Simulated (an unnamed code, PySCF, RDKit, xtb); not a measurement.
**CH3AlBrFTe: a search for the lowest isomer**

Only the formula CH3AlBrFTe is given. Aim: find the structure of lowest free energy at 298.15 K, then its properties.

The funnel: GFN2-xTB relaxations, single points with a density functional, relaxations at PBE0-D3(BJ)/def2-SVP, harmonic vibrations, and a last energy at a higher level. All values are calculated.

6 further runs of the same task are left out: 6 set aside as unsound or not needed.

## Step 1: Drawing up candidates

A program enumerates the bonding patterns with one Lewis structure each (two rings at most, one unusual centre or charged pair), with their diastereomers. O–O, O–halogen and N–halogen bonds and N–N–N chains are not drawn. That gives 81 candidates.

c054 F[Te@@H]1[AlH][C@@H]1Br; c059 [F][Al]1[CH2][Te@@H]1Br; c073 C[Te@](F)([Al])Br (triplet); c083 F[C@H](Br)[Te][AlH2]; c090 F[Te][CH2][AlH][Br]; c099 F/[C]([AlH2])=[TeH]\Br; c100 [CH3][Al]([Br])[Te]F; c110 [F][Al@H-]1[TeH+][C@@H]1Br; c131 [F][AlH]/[CH]=[TeH]/Br; c164 F[C@]1(Br)[AlH2-][TeH+]1; c172 F[Te@H](Br)[CH2][Al] (triplet); c187 [F][Al@@H-]1[TeH+][C@@H]1Br; c193 [F][AlH][C@H](Br)[TeH]; c204 [F][AlH2-]/[Te+]=C/Br; c208 FC[Te@H]([Al])Br (triplet); c210 F[C@]([AlH2])(Br)[TeH]; c218 [CH2+][Al@-]([F])([Br])[TeH]; c242 C#[Te@H](Br)[AlH][F]; c266 [F][AlH][CH2][Te]Br; c276 F[Te@H]([Al])CBr (triplet); c290 [F][Al]([TeH])[CH2]Br; c301 FC[Te@H]([Al])Br; c313 [F][AlH]/[CH]=[TeH]\Br; c327 [F][Al]([Br])[CH2][TeH]; c330 F[Te@]1(Br)[CH2][AlH]1; c344 F[Te][AlH][CH2]Br; c364 [F][Al@-]1([Br])[CH2][TeH+]1; c371 F[C@H]([TeH])[AlH][Br]; c374 F[Te][C@H]([AlH2])Br; c376 F/[Te](Br)=[CH]\[AlH2]; c384 [F][AlH][Te]CBr; c391 [F][Al@@H-]1[CH2][Te+]1Br; c393 F/[TeH]=[CH]/[AlH][Br]; c396 F/[Te]([AlH2])=C/Br; c400 FC#[Te@H]([AlH2])Br; c413 F/[TeH]=[C](/[AlH2])Br; c421 F[Te@H](Br)[CH2][Al]; c423 F[Te@H]1[AlH][C@@H]1Br; c437 FC[Te][AlH][Br]; c449 C#[Te@H](F)[AlH][Br]; and 41 more.

Candidates are built by distance geometry, with a force field where one applies, in up to four conformers (letters a to d). 6 starts with atoms placed at random are added, to find patterns that the rules miss.

## Step 2: Search with GFN2-xTB

All 118 starts are relaxed the same way. One of them, c364a (enumerated, embedded by distance geometry and UFF), in full:

start.xyz reads:

```xyz
8
c364a
C     -1.263561    -0.339759     0.557418
Al    -3.099897    -0.272741     1.335863
Br    -3.275812    -1.279758     3.476020
F     -3.960233     1.201762     0.898027
Te    -2.276965    -1.837212    -0.678292
H     -0.467780    -0.781559     1.271460
H     -0.979920     0.542605    -0.003736
H     -2.763531    -0.604102    -1.776350
```

Run with:

```sh
$ xtb start.xyz --gfn 2 --opt
```

The log of the run, shortened:

```text
* xtb version 6.7.1
[...]
          :  # basis functions                  41          :
[...]
          :  # electrons                        30          :
[...]
          :  Hamiltonian                  GFN2-xTB          :
[...]
          :  net charge                          0          :
          :  unpaired electrons                  0          :
[...]
   *** convergence criteria satisfied after 20 iterations ***
[...]
   *** GEOMETRY OPTIMIZATION CONVERGED AFTER 15 ITERATIONS ***
[...]
   *** convergence criteria satisfied after 3 iterations ***
[...]
         ::                     SUMMARY                     ::
         :::::::::::::::::::::::::::::::::::::::::::::::::::::
         :: total energy             -16.781774538094 Eh    ::
         :: gradient norm              0.000292782820 Eh/a0 ::
         :: HOMO-LUMO gap              3.467284699955 eV    ::
         ::.................................................::
         :: SCC energy               -16.862956358646 Eh    ::
         :: -> isotropic ES            0.054137224545 Eh    ::
         :: -> anisotropic ES          0.001771927320 Eh    ::
         :: -> anisotropic XC         -0.008570766531 Eh    ::
         :: -> dispersion             -0.006436891453 Eh    ::
         :: repulsion energy           0.081181820552 Eh    ::
         :: add. restraining           0.000000000000 Eh    ::
         :: total charge              -0.000000000000 e     ::
         :::::::::::::::::::::::::::::::::::::::::::::::::::::
[...]
        15        2.0000           -0.3914952             -10.6531 (HOMO)
        16                         -0.2640748              -7.1858 (LUMO)
[...]
          | TOTAL ENERGY              -16.781774538094 Eh   |
          | GRADIENT NORM               0.000292782820 Eh/α |
          | HOMO-LUMO GAP               3.467284699955 eV   |
           -------------------------------------------------
[...]
```

## Step 3: Distinct minima at GFN2-xTB

118 of the 118 relaxations converged; 21 ended on a minimum already found. 97 distinct structures remain, the lowest 22 here:

```
label   start                 SMILES after     spin  energy (kcal/mol)           note
c850a   drawn           C[Te][Al]([F])[Br]  singlet                0.0               
c655a   drawn   [CH3][Al]1([F])[Br][Te]1 ‡  singlet               17.9  bonds changed
c327a   drawn  [F][Al]1([Br])[CH2][TeH]1 ‡  singlet               23.0  bonds changed
c218a   drawn  [F][Al]1([Br])[CH2][TeH]1 ‡  singlet               23.0  bonds changed
c391a   drawn    [F][AlH]1[CH2][Te]1[Br] ‡  singlet               32.9               
c934a   drawn    [CH2][Te][AlH]([F])[Br] ‡  singlet               33.8               
c934b   drawn    [CH2][Te][AlH]([F])[Br] ‡  singlet               33.8               
c661a   drawn    [CH2][Te][AlH]([F])[Br] ‡  singlet               34.1  bonds changed
c266b   drawn    [F][AlH]1[CH2][Te]1[Br] ‡  singlet               34.5  bonds changed
c756a   drawn    [CH2][Te][AlH]([F])[Br] ‡  singlet               34.6  bonds changed
c266a   drawn    [F][AlH]1[CH2][Te]1[Br] ‡  singlet               35.0  bonds changed
c100a   drawn   [CH3][Al]1([Br])[F][Te]1 ‡  singlet               37.1  bonds changed
c384b   drawn    [F][AlH]1[Br][CH2][Te]1 ‡  singlet               37.3  bonds changed
 c548  random    [CH2][Te][AlH]([F])[Br] ‡  singlet               38.8               
c290a   drawn  [F][Al]1([TeH])[CH2][Br]1 ‡  singlet               42.5  bonds changed
c384a   drawn              [F][AlH][Te]CBr  singlet               46.2               
c437a   drawn    [Br][AlH]1[F][CH2][Te]1 ‡  singlet               53.3  bonds changed
c131a   drawn    [F][AlH]([Br])[CH][TeH] ‡  singlet               57.0  bonds changed
c393a   drawn    [F][AlH]([Br])[CH][TeH] ‡  singlet               58.3  bonds changed
c421a   drawn    [F][Te]1[CH2][AlH]1[Br] ‡  singlet               59.4  bonds changed
c543a   drawn    [CH2][TeH][Al]([F])[Br] ‡  singlet               60.2               
c090b   drawn    [F][Te]1[CH2][AlH]1[Br] ‡  singlet               60.2  bonds changed
```

‡ marks the bonded skeleton alone, with all bonds drawn single: no Lewis structure was assigned that passes a check against the bond lengths.

GFN2-xTB has no spin polarisation, so it can't rank spin states and is rough for open shells.

## Step 4: Single points on the low minima

A choice of the minima (the low ones first, few conformers of a pattern, up to a cap) and the lowest that fell apart get a single point at r2SCAN-D4/def2-SVP on the tight-binding geometry, and one at HF/STO-3G for comparison. The lowest singlets are also tried as triplets at the same geometry (label ending in t). Within 40 kcal/mol but not screened, among others: c661a, c756a, c266a, c548. The first, c850a:

input.yaml reads:

```yaml
crystal:
  periodic: [false, false, false]
  atoms:
    - symbol: C
      position_ang: [-0.008968, 1.120397, 0.037850]
    - symbol: Al
      position_ang: [-3.357967, 0.567970, 0.234554]
    - symbol: Br
      position_ang: [-2.864849, -1.280109, -0.970251]
    - symbol: F
      position_ang: [-4.927703, 0.790793, 0.689913]
    - symbol: Te
      position_ang: [-1.640756, 2.280736, 0.896234]
    - symbol: H
      position_ang: [0.749875, 1.809707, -0.304794]
    - symbol: H
      position_ang: [0.414716, 0.466306, 0.787483]
    - symbol: H
      position_ang: [-0.359019, 0.529569, -0.799732]
basis:
  gaussian: {orbitals: def2-SVP}
scf: {lower_state_search: off}
hamiltonian: {xc: {name: r2SCAN}, dispersion: d4}
```

Run with:

```sh
$ dft run input.yaml --threads 2 --pin off --max-ram 4350MiB --events-out events.jsonl --progress --plain --runs-dir runs
```

The log of the run, shortened:

```text
Warning: RAYON_NUM_THREADS=2 ignored (pool sized by the plan → 2); use --threads N
Functional definition: r2SCAN
  name "r2SCAN"
[...]
1338 factors; their error is unknown
[...]
mean field -87730.72689055 eV, -3224.0447472053 hartree, gradient 6.0e-6 eV, S^2 0.000000; 0 other end points of the search recorded, 0 dependent functions left out
reference -87730.72690113 eV, -3224.0447475940 hartree; 45, 45 occupied and 74, 74 virtual orbitals, 1338 factors
Total energy: -87730.78186558 eV, -3224.0467675004 hartree
Checks for a lower state left out: stability, starts, cluster_reference, orbital_swaps, neighbouring_geometries, increment
```

It took 2.8 s on 2 threads of Arm Neoverse V1, shared host.

Relative energies in kcal/mol, each column from its lowest structure that stays in one piece:

```
 label                       SMILES     spin  GFN2-xTB  HF/STO-3G  r2SCAN-D4/def2-SVP
 c850a           C[Te][Al]([F])[Br]  singlet       0.0        0.0                 0.0
 c218a  [F][Al]1([Br])[CH2][TeH]1 ‡  singlet      23.0       37.5                22.3
 c327a  [F][Al]1([Br])[CH2][TeH]1 ‡  singlet      23.0       37.0                22.3
 c655a   [CH3][Al]1([F])[Br][Te]1 ‡  singlet      17.9       23.1                23.5
 c100a   [CH3][Al]1([Br])[F][Te]1 ‡  singlet      37.1       40.1                42.9
 c934a    [CH2][Te][AlH]([F])[Br] ‡  singlet      33.8       83.9                53.0
 c934b    [CH2][Te][AlH]([F])[Br] ‡  singlet      33.8       85.8                53.8
 c384b    [F][AlH]1[Br][CH2][Te]1 ‡  singlet      37.3       52.7                55.5
 c391a    [F][AlH]1[CH2][Te]1[Br] ‡  singlet      32.9       71.6                59.7
 c266b    [F][AlH]1[CH2][Te]1[Br] ‡  singlet      34.5       71.0                60.1
c850at           C[Te][Al]([F])[Br]  triplet         –          –                85.9
c218at  [F][Al]1([Br])[CH2][TeH]1 ‡  triplet         –          –               105.0
  c907   [BrH].[F][Al]1[CH][TeH]1 ‡  singlet     114.8      201.1               132.9
```

‡ marks the bonded skeleton alone, with all bonds drawn single: no Lewis structure was assigned that passes a check against the bond lengths.

Measured from c850a, GFN2-xTB misplaces c391a by 27 kcal/mol against r2SCAN-D4/def2-SVP, so minima dropped on its energies alone could hide the lowest isomer.

## Step 5: Patterns that tight binding lost

Some ordinary bonding patterns rearranged or fell apart under GFN2-xTB. Their starts are relaxed at r2SCAN-D4/def2-SVP instead (label ending in r). The first, c083ar:

input.yaml reads:

```yaml
crystal:
  periodic: [false, false, false]
  atoms:
    - symbol: C
      position_ang: [-1.432576, 1.857711, -1.363268]
    - symbol: Al
      position_ang: [1.419720, 0.202642, -2.264108]
    - symbol: Br
      position_ang: [-2.784793, 3.181286, -1.433871]
    - symbol: F
      position_ang: [-1.914604, 0.631297, -1.240286]
    - symbol: Te
      position_ang: [-0.224857, 1.972190, -3.193290]
    - symbol: H
      position_ang: [-0.750228, 2.053429, -0.478472]
    - symbol: H
      position_ang: [1.164170, -1.333346, -2.478380]
    - symbol: H
      position_ang: [2.683987, 0.679551, -1.445746]
basis:
  gaussian:
    orbitals: def2-SVP
hamiltonian:
  xc: {name: r2SCAN}
  dispersion: d4
scf:
  lower_state_search: off
relax:
  f_tol: 0.01
```

Run with:

```sh
$ dft run input.yaml --threads 2 --pin off --max-ram 4350MiB --events-out events.jsonl --progress --plain --runs-dir runs
```

The log of the run, shortened:

```text
Warning: RAYON_NUM_THREADS=2 ignored (pool sized by the plan → 2); use --threads N
[...]
[... 2 set-up lines as earlier in the session ...]
[...]
1338 factors; their error is unknown
[...]
mean field -87725.20795634 eV, -3223.8419301138 hartree, gradient 5.7e-6 eV, S^2 0.000000; 0 other end points of the search recorded, 0 dependent functions left out
[...]
reference -87725.20796742 eV, -3223.8419305211 hartree; 45, 45 occupied and 74, 74 virtual orbitals, 1338 factors
[...]
Atom 4 at    -0.638759     1.347213    -3.308668 Å, force    -0.002857     0.001564     0.004013 eV/Å
Atom 5 at    -0.475360     2.585525    -0.822477 Å, force    -0.000165    -0.002358    -0.001620 eV/Å
Atom 6 at     2.122980    -0.881005    -3.371816 Å, force     0.001510    -0.002314    -0.001254 eV/Å
Atom 7 at     1.550144     0.103982    -0.801113 Å, force     0.000124    -0.000404     0.003527 eV/Å
Dipole moment:     0.319208    -0.000678    -0.018880 e Å
Checks for a lower state left out: stability, starts, cluster_reference, orbital_swaps, neighbouring_geometries, increment
```

Wall time 70 s (2 threads of Arm Neoverse V1, shared host).

Energies at r2SCAN-D4/def2-SVP after that relaxation, from the lowest structure of the screen (which was not relaxed at this level):

```
 label                       SMILES     spin  energy (kcal/mol)
c083ar         F[C@H](Br)[Te][AlH2]  singlet              116.0
c210ar  [F][C]1([Br])[AlH2][TeH]1 ‡  singlet              137.5
```

‡ marks the bonded skeleton alone, with all bonds drawn single: no Lewis structure was assigned that passes a check against the bond lengths.

(Part 1 of 3 ends here.)
